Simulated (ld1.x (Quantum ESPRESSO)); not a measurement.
**A PAW potential for iron, from input to tests**

Task: generate the file, and judge it by its errors in other configurations, its logarithmic derivatives, its ghosts and its cutoff.

Program: ld1.x (Quantum ESPRESSO) 7.5. Reference atom: LDA (PZ), scalar-relativistic, spherical and spin-unpolarised. All values are calculated.

## 1. The design

Typed settings, in words:

```json
{
  "element": "iron (Fe, Z = 26)",
  "type": "PAW",
  "frozen core": "[Ne] 3s2",
  "valence charge": "14",
  "reference configuration": "3p6 3d6 4s1.5 4p0 (charge +0.5)",
  "partial waves": "4s (bound): rcut 1.75, rcutus 2.00 bohr; 4s channel at 0.45 Ry: rcut 1.75, rcutus 2.00 bohr; 3p (bound): rcut 1.45, rcutus 1.60 bohr; 4p (bound, empty): rcut 1.45, rcutus 1.60 bohr; 3d (bound): rcut 1.40, rcutus 1.90 bohr; 3d channel at 2 Ry: rcut 1.40, rcutus 1.90 bohr",
  "local potential": "all-electron potential smoothed inside 1.35 bohr (lloc = -1)",
  "core correction": "Bessel-smoothed model core inside 1.05 bohr",
  "augmentation charge": "BG, radius 1.30 bohr"
}
```

The nodes and maxima of the atom's own shells, from an earlier all-electron run, set the scale for the radii.

All-electron outer shells of the reference configuration (LDA (PZ), scalar-relativistic, ld1.x):

```
shell  level (eV)  outermost node (bohr)  outermost maximum (bohr)
   2p     -702.06                      –                      0.18
   3s      -97.62                   0.33                      0.70
   3p      -64.04                   0.30                      0.72
   3d      -11.83                      –                      0.71
   4s       -8.94                   1.00                      2.32
   4p       -4.34                   1.10                      3.02
```

## 2. The generation run

Input file Fe.in:

```
 &input
   title='Fe', zed=26., rel=1, dft='PZ', iswitch=3,
   config='[Ar] 3d6 4s1.5 4p0',
   nld=3, rlderiv=2.20, eminld=-7.0, emaxld=5.0, deld=0.02
 /
 &inputp
   pseudotype=3, lpaw=.true., tm=.true., lloc=-1, rcloc=1.35,
   nlcc=.true., new_core_ps=.true., rcore=1.05,
   which_augfun='BG', rmatch_augfun=1.30,
   file_pseudopw='Fe.UPF', file_wfcaegen='ae.wfc', file_wfcncgen='nc.wfc', file_beta='beta', file_chi='chi', file_wfcusgen='us.wfc'
 /
6
4S  1  0   1.50   0.00  1.75  2.00  0.0
4S  1  0   0.00   0.45  1.75  2.00  0.0
3P  2  1   6.00   0.00  1.45  1.60  0.0
4P  3  1   0.00   0.00  1.45  1.60  0.0
3D  3  2   6.00   0.00  1.40  1.90  0.0
3D  3  2   0.00   2.00  1.40  1.90  0.0
 &test
   configts(1)='3p6 3d6 4s1.5 4p0'
 /
```

Command:

```sh
$ ld1.x < Fe.in > Fe.out
```

Output in Fe.out (without the banner and most projector matrices):

```text
     Program LD1 v.7.5
     --------------------------- All-electron run ----------------------------

     Fe
     scalar relativistic calculation

     atomic number is 26.00
     dft =PZ   lsd =0 sic =0 latt =0  beta=0.20 tr2=1.0E-14
     Exchange-correlation= PZ
                           (   1   1   0   0   0   0   0)
     mesh =1191 r(mesh) = 101.18024 a.u. xmin = -7.00 dx = 0.01250
     1 Ry =  13.60569312 eV, c = 137.03599908

     n l     nl                  e(Ry)          e(Ha)          e(eV)
     1 0     1S 1( 2.00)      -513.5659      -256.7830     -6987.4203
     2 0     2S 1( 2.00)       -60.4124       -30.2062      -821.9520
     2 1     2P 1( 6.00)       -51.6004       -25.8002      -702.0593
     3 0     3S 1( 2.00)        -7.1750        -3.5875       -97.6211
     3 1     3P 1( 6.00)        -4.7070        -2.3535       -64.0414
     3 2     3D 1( 6.00)        -0.8693        -0.4347       -11.8278
     4 0     4S 1( 1.50)        -0.6572        -0.3286        -8.9421
     4 1     4P 1( 0.00)        -0.3190        -0.1595        -4.3406

     final scf error:  6.4E-15 reached in  28 iterations

     Etot =   -2540.106154 Ry,   -1270.053077 Ha,  -34559.904831 eV

     Ekin =    2569.314817 Ry,    1284.657408 Ha,   34957.308932 eV
     Encl =   -6071.311060 Ry,   -3035.655530 Ha,  -82604.395143 eV
     Eh   =    1068.168557 Ry,     534.084278 Ha,   14533.173590 eV
     Exc  =    -106.278467 Ry,     -53.139234 Ha,   -1445.992209 eV

     normalization and overlap integrals

     s(1S/1S) =  1.000000  <r> =   0.0586  <r2> =    0.0046  r(max) =   0.0385
     s(2S/2S) =  1.000000  <r> =   0.2675  <r2> =    0.0845  r(max) =   0.2241
     s(2P/2P) =  1.000000  <r> =   0.2358  <r2> =    0.0684  r(max) =   0.1790
     s(3S/3S) =  1.000000  <r> =   0.8124  <r2> =    0.7628  r(max) =   0.6990
     s(3P/3P) =  1.000000  <r> =   0.8589  <r2> =    0.8718  r(max) =   0.7167
     s(3D/3D) =  1.000000  <r> =   1.1271  <r2> =    1.7011  r(max) =   0.7078
     s(4S/4S) =  1.000000  <r> =   2.8104  <r2> =    9.0979  r(max) =   2.3208
     s(4P/4P) =  1.000000  <r> =   3.7134  <r2> =   16.0890  r(max) =   3.0174

     ------------------------ End of All-electron run ------------------------

     --------------------- Generating PAW atomic setup --------------------

      Generating local potential from pseudized AE potential:
      Matching radius rcloc =   1.3500

      Local pseudo, rcloc= 1.339 Estimated cut-off energy=    13.63 Ry

      Computing core charge for nlcc:

       r > 1.06 : true rho core
      Core charge pseudized with two Bessel functions
      Integrated core pseudo-charge :   2.76
      Wfc-us  4S rcutus= 1.998  Estimated cut-off energy=    10.53 Ry
      Wfc-us  4S rcutus= 1.998  Estimated cut-off energy=    11.99 Ry
      Wfc-us  3P rcutus= 1.595  Estimated cut-off energy=    33.71 Ry
      Wfc-us  4P rcutus= 1.595  Estimated cut-off energy=    64.03 Ry
      Wfc-us  3D rcutus= 1.900  Estimated cut-off energy=    32.53 Ry
      Wfc-us  3D rcutus= 1.900  Estimated cut-off energy=    28.62 Ry

     Required augmentation: BG   radius:    1.300000
     Message from routine us2paw:
     WARNING: using Bloechl style augmentation functions is not a good idea, as analytical overlap are not implemented in pwscf: use BESSEL or GAUSS instead.
     Message from routine us2paw:
     WARNING: using Bloechl style augmentation functions is not a good idea, as analytical overlap are not implemented in pwscf: use BESSEL or GAUSS instead.
     Message from routine us2paw:
     WARNING: using Bloechl style augmentation functions is not a good idea, as analytical overlap are not implemented in pwscf: use BESSEL or GAUSS instead.
     Message from routine us2paw:
     WARNING: using Bloechl style augmentation functions is not a good idea, as analytical overlap are not implemented in pwscf: use BESSEL or GAUSS instead.
     [... 1 repeated line left out ...]
     WARNING: using Bloechl style augmentation functions is not a good idea, as analytical overlap are not implemented in pwscf: use BESSEL or GAUSS instead.
     [... 1 repeated line left out ...]
     WARNING: using Bloechl style augmentation functions is not a good idea, as analytical overlap are not implemented in pwscf: use BESSEL or GAUSS instead.
     [... 1 repeated line left out ...]
     WARNING: using Bloechl style augmentation functions is not a good idea, as analytical overlap are not implemented in pwscf: use BESSEL or GAUSS instead.
     [... 1 repeated line left out ...]
     WARNING: using Bloechl style augmentation functions is not a good idea, as analytical overlap are not implemented in pwscf: use BESSEL or GAUSS instead.
     [... 1 repeated line left out ...]
     WARNING: using Bloechl style augmentation functions is not a good idea, as analytical overlap are not implemented in pwscf: use BESSEL or GAUSS instead.
     [... 1 repeated line left out ...]
     WARNING: using Bloechl style augmentation functions is not a good idea, as analytical overlap are not implemented in pwscf: use BESSEL or GAUSS instead.
     [... 1 repeated line left out ...]
     WARNING: using Bloechl style augmentation functions is not a good idea, as analytical overlap are not implemented in pwscf: use BESSEL or GAUSS instead.
     [... 1 repeated line left out ...]
     WARNING: using Bloechl style augmentation functions is not a good idea, as analytical overlap are not implemented in pwscf: use BESSEL or GAUSS instead.
     [... 1 repeated line left out ...]
     WARNING: using Bloechl style augmentation functions is not a good idea, as analytical overlap are not implemented in pwscf: use BESSEL or GAUSS instead.
     [... 1 repeated line left out ...]
     WARNING: using Bloechl style augmentation functions is not a good idea, as analytical overlap are not implemented in pwscf: use BESSEL or GAUSS instead.
     [... 1 repeated line left out ...]
     WARNING: using Bloechl style augmentation functions is not a good idea, as analytical overlap are not implemented in pwscf: use BESSEL or GAUSS instead.
     [... 1 repeated line left out ...]
     WARNING: using Bloechl style augmentation functions is not a good idea, as analytical overlap are not implemented in pwscf: use BESSEL or GAUSS instead.
     [... 1 repeated line left out ...]
     WARNING: using Bloechl style augmentation functions is not a good idea, as analytical overlap are not implemented in pwscf: use BESSEL or GAUSS instead.
     [... 1 repeated line left out ...]
     WARNING: using Bloechl style augmentation functions is not a good idea, as analytical overlap are not implemented in pwscf: use BESSEL or GAUSS instead.
     [... 1 repeated line left out ...]
     WARNING: using Bloechl style augmentation functions is not a good idea, as analytical overlap are not implemented in pwscf: use BESSEL or GAUSS instead.
     [... 1 repeated line left out ...]
     WARNING: using Bloechl style augmentation functions is not a good idea, as analytical overlap are not implemented in pwscf: use BESSEL or GAUSS instead.
     [... 1 repeated line left out ...]
     WARNING: using Bloechl style augmentation functions is not a good idea, as analytical overlap are not implemented in pwscf: use BESSEL or GAUSS instead.
     [... 1 repeated line left out ...]
     WARNING: using Bloechl style augmentation functions is not a good idea, as analytical overlap are not implemented in pwscf: use BESSEL or GAUSS instead.
     [... 1 repeated line left out ...]
     WARNING: using Bloechl style augmentation functions is not a good idea, as analytical overlap are not implemented in pwscf: use BESSEL or GAUSS instead.
     [... 1 repeated line left out ...]
     WARNING: using Bloechl style augmentation functions is not a good idea, as analytical overlap are not implemented in pwscf: use BESSEL or GAUSS instead.
     [... 1 repeated line left out ...]
     WARNING: using Bloechl style augmentation functions is not a good idea, as analytical overlap are not implemented in pwscf: use BESSEL or GAUSS instead.
     Gaussians generated with zeta:    17.899408

     Estimated PAW energy = -259.688886 Ryd

     The PAW screened D coefficients
     0.46688     0.58017     0.00000     0.00000     0.00000     0.00000
     0.58017     0.72021     0.00000     0.00000     0.00000     0.00000
     0.00000     0.00000    -3.19376     0.19320     0.00000     0.00000
     0.00000     0.00000     0.19320    -0.37282     0.00000     0.00000
     0.00000     0.00000     0.00000     0.00000    -1.18564    -0.04839
     0.00000     0.00000     0.00000     0.00000    -0.04839     0.44708

     The PAW descreened D coefficients (US)
    -0.02098    -0.20783     0.00000     0.00000     0.00000     0.00000
    -0.20783    -0.44612     0.00000     0.00000     0.00000     0.00000
     0.00000     0.00000    15.40818    -3.45378     0.00000     0.00000
     0.00000     0.00000    -3.45378    -5.14747     0.00000     0.00000
     0.00000     0.00000     0.00000     0.00000    21.85456    12.27427
     0.00000     0.00000     0.00000     0.00000    12.27427     5.73723

     ------------------- End of pseudopotential generation -------------------

     [... the all-electron block is printed once more ...]


     Computing logarithmic derivative in   2.19388
     Computing logarithmic derivative in   2.19388
     Computing the partial wave expansion
     R is outside the sphere for l=    0 j= 0.00
     R is outside the sphere for l=    0 j= 0.00
     R is outside the sphere for l=    1 j= 0.00
     R is outside the sphere for l=    1 j= 0.00
     R is outside the sphere for l=    2 j= 0.00
     R is outside the sphere for l=    2 j= 0.00

     ---------------------- Testing the pseudopotential ----------------------

     Fe
     scalar relativistic calculation

     atomic number is 26.00   valence charge is 14.00
     dft = SLA  PZ   NOGX NOGC   lsd =0 sic =0 latt =0  beta=0.20 tr2=1.0E-14
     mesh =1191 r(mesh) = 101.18024 xmin = -7.00 dx = 0.01250

     n l     nl             e AE (Ry)        e PS (Ry)    De AE-PS (Ry)
     2 1     3P   1( 6.00)       -4.70696       -4.70696        0.00000
     3 2     3D   1( 6.00)       -0.86933       -0.86933        0.00000
     1 0     4S   1( 1.50)       -0.65723       -0.65723        0.00000
     3 1     4P   1( 0.00)       -0.31903       -0.31903       -0.00000

     eps = 2.8E-15  iter =  6

     Etot =   -2540.106154 Ry,   -1270.053077 Ha,  -34559.904831 eV
     Etotps =  -259.688886 Ry,    -129.844443 Ha,   -3533.247288 eV

     Ekin =     228.072363 Ry,     114.036181 Ha,    3103.082576 eV
     Encl =    -531.932308 Ry,    -265.966154 Ha,   -7237.307738 eV
     Ehrt =     150.449526 Ry,      75.224763 Ha,    2046.970082 eV
     Ecxc =    -106.278467 Ry,     -53.139233 Ha,   -1445.992207 eV
     (Ecc =      -3.696965 Ry,      -1.848482 Ha,     -50.299770 eV)

     ---------------------- End of pseudopotential test ----------------------
```

Run time: 1.3 s. Hardware: 1 thread, shared host. This counts the later configuration tests of the new file too.

All-electron and pseudo partial waves u(r) = r·R(r), from the program's wave files:

```
r (bohr)    4p AE    4p PS
   0.100  -0.1132   0.0348
   0.200  -0.0986   0.1305
   0.300   0.0112   0.2633
   0.400   0.1201   0.4007
   0.500   0.1896   0.5098
   0.600   0.2150   0.5656
   0.700   0.2047   0.5569
   0.800   0.1695   0.4873
   0.900   0.1191   0.3733
   1.000   0.0604   0.2378
   1.100  -0.0016   0.1034
   1.200  -0.0636  -0.0136
   1.300  -0.1236  -0.1063
   1.400  -0.1802  -0.1768
   1.500  -0.2328  -0.2327
   1.600  -0.2810  -0.2810
   1.700  -0.3246  -0.3246
   1.800  -0.3637  -0.3637
   1.900  -0.3984  -0.3984
   2.000  -0.4289  -0.4289
   2.100  -0.4554  -0.4554
   2.200  -0.4781  -0.4781
   2.300  -0.4974  -0.4974
   2.400  -0.5133  -0.5133
   2.500  -0.5263  -0.5263
   2.600  -0.5364  -0.5364
```

## 3. Configuration tests

Input file Fe.test.in:

```
 &input
   title='Fe', zed=26., rel=1, dft='PZ', iswitch=2,
   config='[Ar] 3d6 4s1.5 4p0'
 /
 &test
   file_pseudo='Fe.UPF', nconf=10,
   configts(1)='3p6 3d6 4s1.5 4p0',
   configts(2)='3p6 3d6 4s2 4p0',
   configts(3)='3p6 3d6 4s1 4p0',
   configts(4)='3p6 3d6 4s0 4p0',
   configts(5)='3p6 3d7 4s1 4p0',
   configts(6)='3p6 3d4 4s0 4p0',
   configts(7)='3p6 3d6.5 4s1.5 4p0',
   configts(8)='3p6 3d6 4s0 4p1',
   configts(9)='3p6 3d6 4s1.5 4p0', lsdts(9)=1,
   configts(10)='3p6 3d6 4s2 4p0', lsdts(10)=1
 /
```

Command:

```sh
$ ld1.x < Fe.test.in > Fe.test.out
```

Fe.test.out, the pseudopotential blocks, each with the warnings that came before it:

```text
     ---------------------- Testing the pseudopotential ----------------------

     Fe
     scalar relativistic calculation

     atomic number is 26.00   valence charge is 14.00
     dft =SLA  PZ   NOGX NOGC   lsd =0 sic =0 latt =0  beta=0.20 tr2=1.0E-14
     mesh =1191 r(mesh) = 101.18024 xmin = -7.00 dx = 0.01250

     n l     nl             e AE (Ry)        e PS (Ry)    De AE-PS (Ry)
     2 1     3P   1( 6.00)       -4.70696       -4.70696        0.00000
     3 2     3D   1( 6.00)       -0.86933       -0.86933        0.00000
     1 0     4S   1( 1.50)       -0.65723       -0.65723        0.00000
     3 1     4P   1( 0.00)       -0.31903       -0.31903       -0.00000

     eps = 2.8E-15  iter =  6

     Etot =   -2540.106154 Ry,   -1270.053077 Ha,  -34559.904831 eV
     Etotps =  -259.688886 Ry,    -129.844443 Ha,   -3533.247288 eV

     Ekin =     228.072363 Ry,     114.036181 Ha,    3103.082576 eV
     Encl =    -531.932308 Ry,    -265.966154 Ha,   -7237.307738 eV
     Ehrt =     150.449526 Ry,      75.224763 Ha,    2046.970082 eV
     Ecxc =    -106.278467 Ry,     -53.139233 Ha,   -1445.992207 eV
     (Ecc =      -3.696965 Ry,      -1.848482 Ha,     -50.299770 eV)

     ---------------------- End of pseudopotential test ----------------------

     BEWARE! Errors in PS-KS equations
     Warning: n=1, l=0 expected 0 nodes, found 1
     Warning: n=2, l=1 expected 0 nodes, found 1
     Warning: n=3, l=2 expected 0 nodes, found 1
     ---------------------- Testing the pseudopotential ----------------------

     Fe
     [...]
     n l     nl             e AE (Ry)        e PS (Ry)    De AE-PS (Ry)
     2 1     3P   1( 6.00)       -4.40452       -4.40452        0.00000
     3 2     3D   1( 6.00)       -0.56965       -0.17089       -0.39875  !
     1 0     4S   1( 2.00)       -0.40342       -0.40342        0.00000
     3 1     4P   1( 0.00)       -0.10550       -0.03379       -0.07172  !

     eps = 1.3E-21  iter =  4

     Etot =   -2540.370445 Ry,   -1270.185223 Ha,  -34563.500698 eV
     Etotps =  -107.476126 Ry,     -53.738063 Ha,   -1462.287191 eV
     dEtot_ae =      -0.264291 Ry
     dEtot_ps =     152.212760 Ry,   Delta E=    -152.477051 Ry

     [...]
     ---------------------- End of pseudopotential test ----------------------

     ---------------------- Testing the pseudopotential ----------------------

     Fe
     [...]
     n l     nl             e AE (Ry)        e PS (Ry)    De AE-PS (Ry)
     2 1     3P   1( 6.00)       -5.03768       -5.03741       -0.00027
     3 2     3D   1( 6.00)       -1.19594       -1.19623        0.00029
     1 0     4S   1( 1.00)       -0.92859       -0.92842       -0.00017
     3 1     4P   1( 0.00)       -0.55469       -0.55433       -0.00036

     eps = 9.0E-15  iter = 14

     Etot =   -2539.710356 Ry,   -1269.855178 Ha,  -34554.519721 eV
     Etotps =  -259.293088 Ry,    -129.646544 Ha,   -3527.862189 eV
     dEtot_ae =       0.395798 Ry
     dEtot_ps =       0.395797 Ry,   Delta E=       0.000001 Ry

     [...]
     ---------------------- End of pseudopotential test ----------------------

     ---------------------- Testing the pseudopotential ----------------------

     Fe
     [...]
     n l     nl             e AE (Ry)        e PS (Ry)    De AE-PS (Ry)
     2 1     3P   1( 6.00)       -5.76799       -5.76681       -0.00118
     3 2     3D   1( 6.00)       -1.91334       -1.91410        0.00076
     1 0     4S   1( 0.00)       -1.49677       -1.49573       -0.00104
     3 1     4P   1( 0.00)       -1.05270       -1.05043       -0.00227

     eps = 7.4E-15  iter = 17

     Etot =   -2538.498203 Ry,   -1269.249101 Ha,  -34538.027538 eV
     Etotps =  -258.081342 Ry,    -129.040671 Ha,   -3511.375535 eV
     dEtot_ae =       1.607951 Ry
     dEtot_ps =       1.607544 Ry,   Delta E=       0.000407 Ry

     [...]
     ---------------------- End of pseudopotential test ----------------------
```

7 tests gave no usable energy difference (3p6 3d6 4s2 4p0; 3p6 3d7 4s1 4p0; 3p6 3d4 4s0 4p0; 3p6 3d6.5 4s1.5 4p0; others); the test run stopped with "negative rho".

Excitation and ionisation energies from 3p6 3d6 4s1.5 4p0, with the error of the potential.

| valence configuration | charge | ΔE all-electron (eV) | error AE − PS (meV) |
| --- | --- | --- | --- |
| 3p6 3d6 4s1 4p0 | +1 | 5.385 | 0.0 |
| 3p6 3d6 4s0 4p0 | +2 | 21.877 | +5.5 |

## 4. Logarithmic derivatives

Taken from the files of the generation run. The phase is arctan(r·u′/u) with u = r·R, unwrapped, with energies in Ry. A pole is an energy at which the radial function vanishes at the test radius. The pseudo phase is shifted by a multiple of π to meet the all-electron one at the reference energy. Levels narrower than the energy grid can be missing from the poles. Left out: p, where the overlap operator is not positive , so their phases aren't trusted. The last column is the largest difference on the grid between −1 and +1 Ry.

```tsv
channel	radius (bohr)	reference (Ry)	poles AE	poles PS	window around the reference with phases within 0.05 rad (Ry)	largest difference near zero (rad)
s	2.19	-0.66	2.95	-4.69, 2.94	above -4.6	0.000
d	2.19	-0.87	-0.59	-0.59	the whole range	0.001
```

Phases (rad) along the scan:

```
E (Ry)    d AE    d PS    s AE    s PS
 -7.00   1.397   1.397   1.429   4.518
 -6.48   1.390   1.389   1.383   4.508
 -5.96   1.382   1.381   1.366   4.496
 -5.44   1.372   1.372   1.350   4.480
 -4.92   1.362   1.361   1.333   4.448
 -4.40   1.349   1.348   1.313   1.325
 -3.88   1.333   1.332   1.288   1.290
 -3.36   1.312   1.312   1.255   1.256
 -2.84   1.285   1.284   1.210   1.210
 -2.32   1.242   1.241   1.143   1.143
 -1.80   1.162   1.161   1.035   1.035
 -1.28   0.872   0.870   0.832   0.831
 -0.76  -1.366  -1.366   0.382   0.382
 -0.24  -1.743  -1.744  -0.423  -0.423
  0.28  -1.872  -1.873  -0.998  -0.998
  0.80  -1.998  -1.999  -1.256  -1.256
  1.32  -2.192  -2.192  -1.388  -1.388
  1.84  -2.591  -2.591  -1.468  -1.468
  2.36  -3.384  -3.386  -1.523  -1.524
  2.88  -4.044  -4.049  -1.566  -1.567
  3.40  -4.340  -4.348  -1.601  -1.602
  3.92  -4.486  -4.496  -1.633  -1.635
  4.44  -4.573  -4.585  -1.665  -1.669
  4.96  -4.632  -4.647  -1.697  -1.705
```

## 5. Cutoff and ghost test in a Bessel basis

This step uses the generator's waves and projectors in a separate script. Basis: spherical Bessel functions vanishing at 20 bohr, q² up to the cutoff; potential fixed at the reference.

No cutoffs are read. The overlap operator is not positive in p (lowest eigenvalue -0.035), so the test is not defined there. Ghost test: ghost state, bound below the all-electron valence or empty levels of the same l: s at -63.0 eV (p not tested).

## 6. Summary of results

| quantity | value |
| --- | --- |
| cutoffs | not determined |
| bound ghosts | s at -63.03 eV |
| largest test error (AE − PS) | +5.5 meV, for 3p6 3d6 4s0 4p0 (7 tests unsolved) |
| largest phase difference near zero energy, channels read | 0.001 rad |
| lowest eigenvalue of the overlap (Bessel basis) | -0.035 (p) |

**Reading.** A bound ghost (s) makes it unfit for use: electrons can fall into a state that the atom doesn't have. The overlap operator is not positive definite in p, so a plane-wave run would break down once the basis is large enough. By total energies transferability is good where solved: the largest error is 5.5 meV on 21.9 eV, for 3p6 3d6 4s0 4p0. Atomic tests can pass in spite of a ghost, since they solve only for the levels asked. The test run broke off, so later configurations gave nothing; the verdict rests on few tests. No cutoffs are read. Near zero energy the phases of the channels with partial waves that could be evaluated agree within 0.001 rad. The pseudo curves have a pole with no partner nearby in the atom's: s at -4.69 Ry.
